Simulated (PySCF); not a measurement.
# C₁₂H₉ClS₃: electronic excitations, NMR shifts, part 2 of 2

PySCF 2.14.0. Atoms count from 0. Earlier steps stand in the parts before.

## 7. NMR shifts: GIAO OLYP/pcSseg-1

Job settings and geometry (Å):

```
{"job": {"kind": "nmr", "basis": "pcSseg-1", "pop": false, "xc": "OLYP", "scf": {"damp": 0.1}}, "charge": 0, "multiplicity": 1}
Cl    -2.368362     0.335191    -2.141776
C     -1.845882     0.585278    -0.517830
C     -1.482616     1.855653    -0.099105
C     -1.062207     2.039982     1.206694
C     -0.982625     0.969552     2.078904
C     -1.342571    -0.295101     1.638308
S     -1.186693    -1.666299     2.769205
S     -0.412511    -3.112264     1.538078
S      1.578718    -2.691153     1.341590
C      1.512695    -1.414196     0.086028
C      0.955533    -1.681721    -1.153459
C      0.901191    -0.676729    -2.101761
C      1.404016     0.581460    -1.812579
C      1.959117     0.839068    -0.570572
C      2.014872    -0.159295     0.385967
C     -1.794341    -0.495064     0.344308
H     -1.529981     2.684335    -0.787114
H     -0.781916     3.026363     1.542938
H     -0.640926     1.103719     3.092983
H      0.563700    -2.665449    -1.365125
H      0.465567    -0.877984    -3.068417
H      1.362398     1.361620    -2.557817
H      2.348644     1.819529    -0.341367
H      2.443858     0.026074     1.358671
H     -2.086239    -1.478082     0.008648
```

Method: GIAO OLYP/pcSseg-1 NMR shielding, non-relativistic, gas phase.

Standard output:

```text
damping 0.10 in the first 6 cycles
final grid: 206810 points
cycle   1  E = -2117.1185156152  dE =  2.514e+00  |g| = 6.261e-01  |ddm| = 5.780e+00
cycle   2  E = -2117.0356843021  dE =  8.283e-02  |g| = 8.287e-01  |ddm| = 1.714e+00
cycle   3  E = -2116.6362430800  dE =  3.994e-01  |g| = 1.405e+00  |ddm| = 2.950e+00
cycle   4  E = -2110.1572105215  dE =  6.479e+00  |g| = 4.083e+00  |ddm| = 7.995e+00
cycle   5  E = -2019.9376660821  dE =  9.022e+01  |g| = 1.419e+01  |ddm| = 4.223e+01
cycle   6  E = -1632.6229467617  dE =  3.873e+02  |g| = 2.432e+01  |ddm| = 1.728e+02
cycle   7  E = -1089.7291528715  dE =  5.429e+02  |g| = 3.724e+01  |ddm| = 1.870e+02
cycle   8  E = -1962.0879170432  dE = -8.724e+02  |g| = 1.855e+01  |ddm| = 8.206e+01
cycle   9  E = -1866.1427918229  dE =  9.595e+01  |g| = 1.840e+01  |ddm| = 2.023e+02
cycle  10  E = -1942.9388117418  dE = -7.680e+01  |g| = 1.640e+01  |ddm| = 2.141e+02
cycle  11  E = -1896.4602026216  dE =  4.648e+01  |g| = 1.953e+01  |ddm| = 1.040e+02
cycle  12  E = -2086.4107871466  dE = -1.900e+02  |g| = 8.050e+00  |ddm| = 8.656e+01
cycle  13  E = -2037.7417072471  dE =  4.867e+01  |g| = 1.212e+01  |ddm| = 6.922e+01
cycle  14  E = -2112.3986098736  dE = -7.466e+01  |g| = 3.508e+00  |ddm| = 4.938e+01
cycle  15  E = -2069.5695021261  dE =  4.283e+01  |g| = 1.222e+01  |ddm| = 2.667e+01
cycle  16  E = -2113.1631419439  dE = -4.359e+01  |g| = 3.181e+00  |ddm| = 2.497e+01
cycle  17  E = -2117.0800105347  dE = -3.917e+00  |g| = 7.089e-01  |ddm| = 5.879e+00
cycle  18  E = -2116.9119374554  dE =  1.681e-01  |g| = 1.031e+00  |ddm| = 2.219e+00
cycle  19  E = -2117.2181571791  dE = -3.062e-01  |g| = 2.015e-01  |ddm| = 1.437e+00
cycle  20  E = -2117.2253474382  dE = -7.190e-03  |g| = 1.178e-01  |ddm| = 3.443e-01
cycle  21  E = -2117.2292410728  dE = -3.894e-03  |g| = 4.271e-02  |ddm| = 1.755e-01
cycle  22  E = -2117.2296146777  dE = -3.736e-04  |g| = 2.564e-02  |ddm| = 8.209e-02
cycle  23  E = -2117.2297836848  dE = -1.690e-04  |g| = 8.935e-03  |ddm| = 3.767e-02
cycle  24  E = -2117.2297988819  dE = -1.520e-05  |g| = 4.321e-03  |ddm| = 1.663e-02
cycle  25  E = -2117.2298038982  dE = -5.016e-06  |g| = 8.499e-04  |ddm| = 6.100e-03
cycle  26  E = -2117.2298073199  dE = -3.422e-06  |g| = 4.268e-04  |ddm| = 1.585e-03
cycle  27  E = -2117.2298030589  dE =  4.261e-06  |g| = 2.027e-04  |ddm| = 5.951e-04
cycle  28  E = -2117.2298043761  dE = -1.317e-06  |g| = 1.142e-04  |ddm| = 3.906e-04
cycle  29  E = -2117.2298048724  dE = -4.963e-07  |g| = 3.997e-05  |ddm| = 1.985e-04
converged SCF energy = -2117.2298048724

GIAO shielding tensors (ppm)
atom      isotropic    diamagn.    paramagn.     s11        s22        s33       span
  0 Cl     669.848    1148.912    -479.064    495.617    564.950    948.978    453.362
  1 C       42.062     256.263    -214.200    -47.020     51.048    122.159    169.179
  2 C       55.622     247.534    -191.913    -33.363     43.465    156.763    190.126
  3 C       56.130     252.926    -196.795    -43.825     43.773    168.444    212.269
  4 C       58.527     248.307    -189.780    -37.171     49.515    163.236    200.407
  5 C       45.113     261.988    -216.875    -37.491     29.691    143.138    180.629
  6 S      279.731    1055.218    -775.487    129.175    294.379    415.639    286.463
  7 S      203.463    1055.988    -852.525    -13.771    257.125    367.035    380.807
  8 S      283.712    1055.610    -771.898    144.549    281.961    424.627    280.078
  9 C       44.871     261.567    -216.695    -39.001     26.954    146.660    185.661
 10 C       49.999     248.907    -198.908    -45.708     34.219    161.485    207.193
 11 C       53.790     252.166    -198.376    -52.219     40.483    173.106    225.326
 12 C       54.794     251.813    -197.019    -47.165     34.590    176.956    224.121
 13 C       55.007     252.271    -197.264    -46.820     38.356    173.487    220.307
 14 C       53.523     249.506    -195.983    -43.452     43.787    160.234    203.686
 15 C       51.157     247.335    -196.178    -35.714     34.935    154.251    189.965
 16 H       25.163      32.162      -6.999     21.722     24.512     29.256      7.535
 17 H       24.750      30.849      -6.098     21.643     25.839     26.768      5.125
 18 H       24.652      32.325      -7.673     21.648     23.852     28.456      6.808
 19 H       23.868      32.370      -8.502     19.680     23.069     28.854      9.173
 20 H       24.000      31.557      -7.557     21.973     24.155     25.871      3.898
 21 H       24.837      31.891      -7.054     22.089     25.321     27.100      5.011
 22 H       24.886      32.197      -7.310     22.287     25.335     27.036      4.749
 23 H       24.477      32.861      -8.384     21.463     23.904     28.064      6.602
 24 H       24.145      32.322      -8.177     18.922     22.645     30.868     11.945
```

It took 2 min on 1 thread of AMD EPYC 7R43, shared host; peak memory 0.63 GiB.

## 8. What came out

This closing draws on all 2 parts.

| quantity | value |
| --- | --- |
| lowest singlet (PBE/def2-SV(P)) | 3.24 eV (383 nm), f = 0.041 |
| lowest triplet | 2.82 eV |
| ¹³C shifts against TMS (LDA/pcSseg-1, means over atoms taken as alike) | 153.2, 151.6, 150.1, 142.6, 141.7, 139.5, 139.1, 137.8, 137.8, 134.1 ppm |
| ¹H shifts against TMS (LDA/pcSseg-1, means over atoms taken as alike) | 7.82, 7.81, 7.50, 7.25, 7.10, 7.05, 6.69 ppm |
| shieldings of Cl, S (LDA/pcSseg-1) | Cl0 636.2, S7 143.7, S6 222.3, S8 225.5 ppm |
| runs | 1 failed, 1 ended on unsound input |

**Reading.** The first singlet state (HOMO→LUMO 0.98) lies at 3.24 eV and is weak. The lowest triplet lies 0.42 eV below the lowest singlet (triplets in Tamm-Dancoff, singlets in full TDDFT). At LDA/pcSseg-1: Shielding is most anisotropic at Cl0 (span 456 ppm, paramagnetic term -512 ppm). NICS(1)zz of -29 ppm above the planar ring from C1 marks a diatropic (aromatic) ring current. NICS(1)zz of -33 ppm above the planar ring from C9 marks a diatropic (aromatic) ring current.
